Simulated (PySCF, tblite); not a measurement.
# C₄H₉BGeO: geometry, infrared bands and NMR shifts

Aim: predict the infrared bands and NMR shifts of C₄H₉BGeO (`[GeH3][BH]OC1=CCC1`).

Programs: tblite 0.8.0 and PySCF 2.14.0, with density-fitted response routines of our own. Each step states its level of theory. These are calculated values for one molecule in the gas phase, unless marked as measured. Atoms are numbered from 0 throughout.

## (1) The molecule as given

16 atoms, charge 0, multiplicity 1; geometry from: force field or distance geometry start.

Bonds of the start (Å): Ge0–B1 2.05, B1–O2 1.49, O2–C3 1.42, C3–C4 1.31, C4–C5 1.47, C5–C6 1.48, C6–C3 1.46, Ge0–H7 1.55, Ge0–H8 1.55, Ge0–H9 1.53, B1–H10 1.18, C4–H11 1.09, C5–H12 1.12, C5–H13 1.11, C6–H14 1.11, C6–H15 1.13.

## (2) Geometry optimisation with GFN2-xTB

Job settings and geometry (Å):

```
{"job": {"kind": "relax", "xc": "GFN2-xTB", "basis": "xTB"}, "charge": 0, "multiplicity": 1}
Ge     3.534200     0.010600     0.543100
B      1.580800    -0.093500    -0.075700
O      0.518700     0.558900     0.748700
C     -0.835400     0.252000     0.458700
C     -1.735000    -0.468200     1.078000
C     -2.747800    -0.193200     0.046900
C     -1.715600     0.620900    -0.640900
H      3.644300    -0.650100     1.943000
H      3.847700     1.524800     0.657500
H      4.458900    -0.730000    -0.432800
H      1.211800    -0.976900    -0.773400
H     -1.751500    -1.055300     1.992200
H     -3.070700    -1.131400    -0.477800
H     -3.600900     0.356000     0.490400
H     -1.407700     0.252400    -1.639000
H     -1.939400     1.731900    -0.663000
```

The run is started by

```
$ OMP_NUM_THREADS=1 python probes_run.py task.json out
```

This one command runs all jobs of the session in turn.

Standard output:

```text
step      E/eV     max force
  0    -552.97267    3.883
  1    -553.47473    2.595
  2    -553.65710    1.345
  3    -553.75226    1.058
  4    -553.84879    0.780
  5    -553.88176    0.530
  6    -553.90557    0.371
  7    -553.91542    0.262
  8    -553.92475    0.277
  9    -553.93186    0.295
 10    -553.93725    0.223
 11    -553.93978    0.118
 12    -553.94099    0.080
 13    -553.94195    0.099
 14    -553.94307    0.095
 15    -553.94422    0.098
 16    -553.94534    0.098
 17    -553.94648    0.102
 18    -553.94780    0.126
 19    -553.94956    0.128
 20    -553.95202    0.185
 21    -553.95523    0.212
 22    -553.95897    0.174
 23    -553.96275    0.165
 24    -553.96617    0.139
 25    -553.96938    0.170
 26    -553.97257    0.159
 27    -553.97540    0.126
 28    -553.97769    0.110
 29    -553.97943    0.128
 30    -553.98070    0.110
 31    -553.98178    0.080
 32    -553.98280    0.068
 33    -553.98377    0.077
 34    -553.98479    0.075
 35    -553.98596    0.105
 36    -553.98728    0.129
 37    -553.98862    0.118
 38    -553.98988    0.124
 39    -553.99102    0.110
 40    -553.99213    0.094
 41    -553.99310    0.111
 42    -553.99382    0.069
 43    -553.99429    0.057
 44    -553.99472    0.062
 45    -553.99523    0.073
 46    -553.99569    0.064
 47    -553.99600    0.035
 48    -553.99618    0.026
 49    -553.99631    0.028
 50    -553.99642    0.027
 51    -553.99651    0.027
 52    -553.99659    0.027
 53    -553.99669    0.027
 54    -553.99682    0.036
 55    -553.99697    0.040
 56    -553.99717    0.037
 57    -553.99746    0.051
 58    -553.99796    0.063
 59    -553.99882    0.096
 60    -554.00011    0.132
 61    -554.00181    0.136
 62    -554.00421    0.127
 63    -554.00712    0.155
 64    -554.00834    0.280
 65    -554.00966    0.389
 66    -554.01715    0.178
 67    -554.02151    0.137
 68    -554.02850    0.319
 69    -554.03125    0.096
 70    -554.03314    0.097
 71    -554.03673    0.163
 72    -554.04013    0.134
 73    -554.04386    0.128
 74    -554.04662    0.149
 75    -554.04799    0.171
 76    -554.05007    0.228
 77    -554.05173    0.089
 78    -554.05336    0.092
 79    -554.05494    0.111
 80    -554.05687    0.100
 81    -554.05920    0.113
 82    -554.06165    0.135
 83    -554.06414    0.142
 84    -554.06710    0.134
 85    -554.07077    0.178
 86    -554.07074    0.215
 87    -554.07546    0.147
 88    -554.07674    0.140
 89    -554.07855    0.109
 90    -554.07984    0.086
 91    -554.08155    0.085
 92    -554.08275    0.071
 93    -554.08328    0.034
 94    -554.08359    0.067
 95    -554.08377    0.021
 96    -554.08385    0.015
 97    -554.08388    0.014
 98    -554.08392    0.012
 99    -554.08394    0.013
100    -554.08398    0.015
101    -554.08401    0.015
102    -554.08404    0.012
103    -554.08405    0.008
```

Step by step: (not every step is listed)

```tsv
step	energy from step 0 (eV)	largest force (eV/Å)
0	0.0000	3.8827
1	-0.5021	2.5951
2	-0.6844	1.3450
3	-0.7796	1.0582
4	-0.8761	0.7801
5	-0.9091	0.5304
6	-0.9329	0.3713
7	-0.9428	0.2616
8	-0.9521	0.2770
17	-0.9738	0.1021
26	-0.9999	0.1586
35	-1.0133	0.1046
44	-1.0221	0.0621
53	-1.0240	0.0272
62	-1.0315	0.1271
71	-1.0641	0.1630
80	-1.0842	0.1001
89	-1.1059	0.1094
98	-1.1113	0.0124
99	-1.1113	0.0125
100	-1.1113	0.0146
101	-1.1113	0.0153
102	-1.1114	0.0122
103	-1.1114	0.0081
```

Distances of close pairs at the start and the end, largest changes first:

```tsv
bond	before (Å)	after (Å)	change (Å)
B1–O2	1.494	1.332	-0.162
O2–C3	1.418	1.349	-0.069
C5–C6	1.484	1.551	+0.068
Ge0–H7	1.552	1.495	-0.057
C3–C6	1.456	1.508	+0.052
Ge0–H8	1.551	1.499	-0.051
C6–H15	1.134	1.088	-0.045
Ge0–B1	2.052	2.016	-0.036
```

The next job starts from the end point, and lists it.

## (3) Infrared spectrum with GFN2-xTB

Job settings and geometry (Å):

```
{"job": {"kind": "ir", "xc": "GFN2-xTB", "basis": "xTB"}, "charge": 0, "multiplicity": 1}
Ge     3.389051     0.042538     0.570041
B      1.513057     0.238585    -0.140645
O      0.567409    -0.161831     0.707719
C     -0.763152    -0.146205     0.486112
C     -1.815521    -0.450689     1.247590
C     -2.804146    -0.135718     0.155236
C     -1.579253     0.218423    -0.728710
H      3.520281    -0.712688     1.852995
H      4.110077     1.325077     0.858805
H      4.367260    -0.641753    -0.337658
H      1.245710     0.670422    -1.205925
H     -1.943134    -0.790664     2.257216
H     -3.389339    -0.983929    -0.195422
H     -3.471012     0.699555     0.361501
H     -1.435158    -0.422905    -1.596314
H     -1.519728     1.260723    -1.036469
```

Standard output:

```text
mode    cm-1     km/mol
  1      58.3      0.16
  2      69.0      0.91
  3      96.0      0.87
  4     105.1      0.47
  5     174.9      0.86
  6     258.7      0.97
  7     374.6     33.83
  8     385.1     20.46
  9     461.2     39.03
 10     480.2      4.83
 11     637.7      9.16
 12     679.5      1.34
 13     719.4      4.16
 14     752.5     28.63
 15     832.2    635.81
 16     842.9      0.43
 17     904.3    128.30
 18     912.6    106.87
 19     944.8      4.62
 20     987.9      3.20
 21     998.3      0.28
 22    1016.4     12.33
 23    1048.5      0.09
 24    1078.8     46.87
 25    1124.3      0.09
 26    1170.5      9.56
 27    1196.8     13.87
 28    1203.9     15.20
 29    1255.5     24.80
 30    1309.4    376.16
 31    1448.3      0.89
 32    1464.6      2.81
 33    1687.5     35.75
 34    1979.9    330.50
 35    2041.5    534.58
 36    2071.3    513.46
 37    2539.2    161.94
 38    2986.0      2.17
 39    3004.5     51.15
 40    3007.0     48.86
 41    3009.9     28.08
 42    3145.1     26.72
```

The strongest bands and the atoms that carry them (share of the mass-weighted mode):

```tsv
cm⁻¹	km/mol	atoms
832	635.8	H7 35 %, H9 31 %, H8 30 %
904	128.3	H7 48 %, H9 28 %, H8 21 %
913	106.9	H8 46 %, H9 39 %, H7 13 %
1309	376.2	O2 35 %, C3 25 %, B1 25 %
1980	330.5	H9 41 %, H8 40 %, H7 18 %
2042	534.6	H8 51 %, H9 48 %
2071	513.5	H7 80 %
2539	161.9	H10 93 %
```

## (4) NMR shieldings: PBE0/pcSseg-1

Settings changed since step 3:

```diff
@@ -1,2 +1,2 @@
-{"job": {"kind": "ir", "xc": "GFN2-xTB", "basis": "xTB"}, "charge": 0, "multiplicity": 1}
+{"job": {"kind": "nmr", "xc": "PBE0", "basis": "pcSseg-1"}, "charge": 0, "multiplicity": 1}
 Ge     3.389051     0.042538     0.570041
```

With the program's defaults for keys left out, this is: GIAO PBE0/pcSseg-1 NMR shielding, non-relativistic, gas phase.

Standard output:

```text
coarse grid: 60744 points
cycle   1  E = -2333.9691745157  dE =  3.681e-01  |g| = 9.638e-01  |ddm| = 3.737e+00
cycle   2  E = -2333.9034973729  dE =  6.568e-02  |g| = 1.080e+00  |ddm| = 1.113e+00
cycle   3  E = -2334.0495266594  dE = -1.460e-01  |g| = 1.918e-01  |ddm| = 7.807e-01
cycle   4  E = -2334.0558404618  dE = -6.314e-03  |g| = 6.208e-02  |ddm| = 1.508e-01
cycle   5  E = -2334.0563448252  dE = -5.044e-04  |g| = 1.034e-02  |ddm| = 4.633e-02
cycle   6  E = -2334.0563633059  dE = -1.848e-05  |g| = 5.843e-03  |ddm| = 1.513e-02
cycle   7  E = -2334.0563717842  dE = -8.478e-06  |g| = 9.441e-04  |ddm| = 5.591e-03
final grid: 128640 points
cycle   8  E = -2334.0563572153  dE =  1.741e-07  |g| = 1.351e-03  |ddm| = 2.489e-03
cycle   9  E = -2334.0563565047  dE =  7.106e-07  |g| = 2.210e-03  |ddm| = 2.842e-03
cycle  10  E = -2334.0563576368  dE = -1.132e-06  |g| = 2.385e-04  |ddm| = 1.839e-03
cycle  11  E = -2334.0563576521  dE = -1.536e-08  |g| = 2.471e-05  |ddm| = 2.586e-04
cycle  12  E = -2334.0563576522  dE = -1.087e-10  |g| = 6.863e-06  |ddm| = 2.417e-05
converged SCF energy = -2334.0563576522

GIAO shielding tensors (ppm)
atom      isotropic    diamagn.    paramagn.     s11        s22        s33       span
  0 Ge    1708.826    2755.808   -1046.983   1637.663   1712.413   1776.401    138.739
  1 B       43.087     193.260    -150.173    -28.901     53.316    104.847    133.748
  2 O       24.587     395.257    -370.670   -145.732    -95.412    314.905    460.637
  3 C       28.827     248.305    -219.478    -68.280     61.296     93.465    161.745
  4 C       67.645     253.500    -185.855    -16.443     85.736    133.642    150.085
  5 C      166.309     255.768     -89.459    146.857    166.177    185.893     39.036
  6 C      153.163     250.250     -97.088    143.245    153.039    163.204     19.959
  7 H       28.889      29.368      -0.479     22.182     23.876     40.609     18.428
  8 H       28.658      28.836      -0.178     22.720     22.969     40.284     17.564
  9 H       28.668      28.858      -0.190     22.507     23.118     40.379     17.872
 10 H       25.150      31.510      -6.360     21.323     24.051     30.075      8.753
 11 H       26.321      32.233      -5.912     24.009     24.980     29.974      5.965
 12 H       29.510      29.245       0.264     25.808     27.029     35.693      9.884
 13 H       29.524      29.167       0.356     25.794     27.046     35.730      9.937
 14 H       28.918      30.340      -1.422     25.266     27.453     34.035      8.770
 15 H       28.812      30.232      -1.420     25.068     27.487     33.882      8.814
```

It took 56 s on 1 thread of Arm Neoverse N1, shared host; peak memory 0.81 GiB.

Shifts follow as δ = σ(reference) − σ, with reference shieldings (ppm) from runs at the same level and on the same kind of geometry: 1H TMS 31.72, 13C TMS 186.9, 17O H2O 336.1, 11B BF3·OEt2 100.1, 73Ge GeMe4 1331. The references are single molecules in the gas phase, so shifts against H2O, NH3, PH3, H3PO4 or CFCl3 are not on the usual liquid scales and can be off by tens of ppm. Atoms listed in one row are averaged.

```tsv
atoms	environment	σ (ppm)	δ (ppm)
C3	alkene carbon bearing oxygen	28.8	158.1
C4	β carbon of an enol-ether or enamine type C=C	67.6	119.3
C6	allylic sp3 CH2	153.2	33.8
C5	allylic sp3 CH2	166.3	20.6
H10	hydrogen on a boron bonded to Ge, O	25.15	6.57
H11	hydrogen on a β carbon of an enol-ether or enamine type C=C	26.32	5.40
H7, H8, H9	hydrogen on a germanium bonded to B	28.74	2.98
H14, H15	hydrogen on an allylic sp3 CH2	28.87	2.85
H12, H13	hydrogen on an allylic sp3 CH2	29.52	2.20
Ge0	germanium bonded to B, 3 H	1709	-378
B1	boron bonded to Ge, O, H	43.1	57.0
O2	oxygen bonded to C, B	24.6	311.5
```

Charges from the same density, by scheme (e):

```tsv
atoms	Mulliken	IAO	Hirshfeld	ESP fit
Ge0	-0.07	0.31	0.20	-0.05
B1	0.30	0.04	0.12	0.51
O2	-0.42	-0.29	-0.12	-0.43
C3	0.16	0.18	0.08	0.42
C4	-0.15	-0.19	-0.06	-0.35
C5	-0.16	-0.25	-0.07	-0.02
C6	-0.20	-0.29	-0.07	-0.36
```

Mayer bond orders: Ge0–B1 0.92, B1–O2 1.25, O2–C3 0.91, C3–C4 1.75, C4–C5 1.04, C5–C6 1.04, C6–C3 1.07.

Ring of atoms C3, C4, C5, C6: NICS(0) -6.1, NICS(1) -2.7, NICS(1)zz -1.8 ppm (means of both faces).

## (5) Results

```
                                                              quantity                             value
                             strongest single infrared mode (GFN2-xTB)              832 cm⁻¹, 636 km/mol
                                          zero-point energy (GFN2-xTB)                     72.1 kcal/mol
                                13C shifts against TMS (PBE0/pcSseg-1)      158.1, 119.3, 33.8, 20.6 ppm
1H shifts against TMS (PBE0/pcSseg-1, means over atoms taken as alike)  6.57, 5.40, 2.98, 2.85, 2.20 ppm
                             73Ge shifts against GeMe4 (PBE0/pcSseg-1)                          -378 ppm
                           11B shifts against BF3·OEt2 (PBE0/pcSseg-1)                          57.0 ppm
                                17O shifts against H2O (PBE0/pcSseg-1)                         311.5 ppm
```

**Reading.** The optimisation took 103 steps and gained 1.111 eV; among the close pairs (by a distance rule), B1–O2 changed most, from 1.494 to 1.332 Å. All 42 modes are real, so the xTB geometry is a minimum. The strongest single mode, at 832 cm⁻¹, has its largest shares on H7, H9 and H8 (the list is cut at 3 atoms). Unscaled tight-binding wavenumbers are off by several per cent, some by more. Its intensities can rank the bands wrongly. C3 (alkene carbon bearing oxygen) lies farthest downfield among carbon, at 158.1 ppm; an sp2 carbon further deshielded by the attached heteroatom. At PBE0/pcSseg-1: The widest tensor belongs to O2: span 461 ppm, with a paramagnetic part of -371 ppm. Spin-orbit coupling is left out, which matters for shieldings and couplings at and beside the heavy atoms.
